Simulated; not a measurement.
**Hg4Pt: properties at the relaxed cell**

The task, for Hg4Pt: relax it again with other functionals.

Program: an electronic-structure code. Level of theory: DFT PBE, scalar-relativistic, plane waves, PAW. These are calculated values, not measurements.

## Step 1: The system as given

Symmetry: Im-3m, No. 229, cubic system. The conventional cell has a = 6.368 Å, b = 6.368 Å, c = 6.368 Å, α = 90.00°, β = 90.00°, γ = 90.00°. Hg (site symmetry -3m) has 2 Pt at 2.76 Å as nearest neighbours. Around Pt (site symmetry m-3m) lie 8 Hg at 2.76 Å.

Structure file:

```
CELL_PARAMETERS angstrom
-3.18387 3.18387 3.18387
3.18387 -3.18387 3.18387
3.18387 3.18387 -3.18387
ATOMIC_POSITIONS crystal
Hg 0.50000 0.50000 0.50000
Hg 0.50000 0.00000 0.00000
Hg 0.00000 0.00000 0.50000
Hg 0.00000 0.50000 0.00000
Pt 0.00000 0.00000 0.00000
```

This cell was relaxed beforehand with the same method: volume 25.82 Å³/atom, gap on the mesh none (metal).

## Step 2: The cell under LDA

Input file input.yaml:

```yaml
crystal:
  lattice:
    - [-3.183869752, 3.183869752, 3.183869752]
    - [3.183869752, -3.183869752, 3.183869752]
    - [3.183869752, 3.183869752, -3.183869752]
  atoms:
    - { symbol: Hg, position: [0.5, 0.5, 0.5] }
    - { symbol: Hg, position: [0.5, 0.0, 0.0] }
    - { symbol: Hg, position: [0.0, 0.0, 0.5] }
    - { symbol: Hg, position: [0.0, 0.5, 0.0] }
    - { symbol: Pt, position: [0.0, 0.0, 0.0] }
basis:
  ecutwfc: 420
kpoints:
  mp_grid: { grid: [8, 8, 8] }
hamiltonian:
  xc: lda
scf:
  occupations: { method: gaussian, width: 0.1 }
output:
  forces: true
  stress: true
  eigenvalues: true
relax:
  adjacent_minimum: "off"
  f_tol: 0.005
  max_steps: 50
  cell: { stress_tol: 0.05 }
```

## Step 3: The cell under PBE+D3(BJ)

Edit input.yaml of step 2 so:

```diff
@@ -16,3 +16,4 @@
 hamiltonian:
-  xc: lda
+  xc: pbe
+  dispersion: d3bj
 scf:
```

(Steps that only read results are left out.)

**Question.** What will these runs give?

As calculated:

The volumes rise in the order LDA, PBE+D3(BJ), PBE, over 10.5 %. LDA comes nearest to the reported cell (-1.3 %), which holds thermal expansion that these runs lack. Spin-orbit coupling is left out, which matters for the bands of Hg, Pt.

Wall time of the runs with 5 atoms in the input, where recorded: PBE cell relaxation, 20 s on one thread of Arm Neoverse V2; PBE+D3(BJ) cell relaxation, 25 s on one thread (processor not recorded); LDA cell relaxation, 30 s on one thread (processor not recorded). Each time covers all that its run computed. Some hosts were shared with other jobs. The program was a development build.
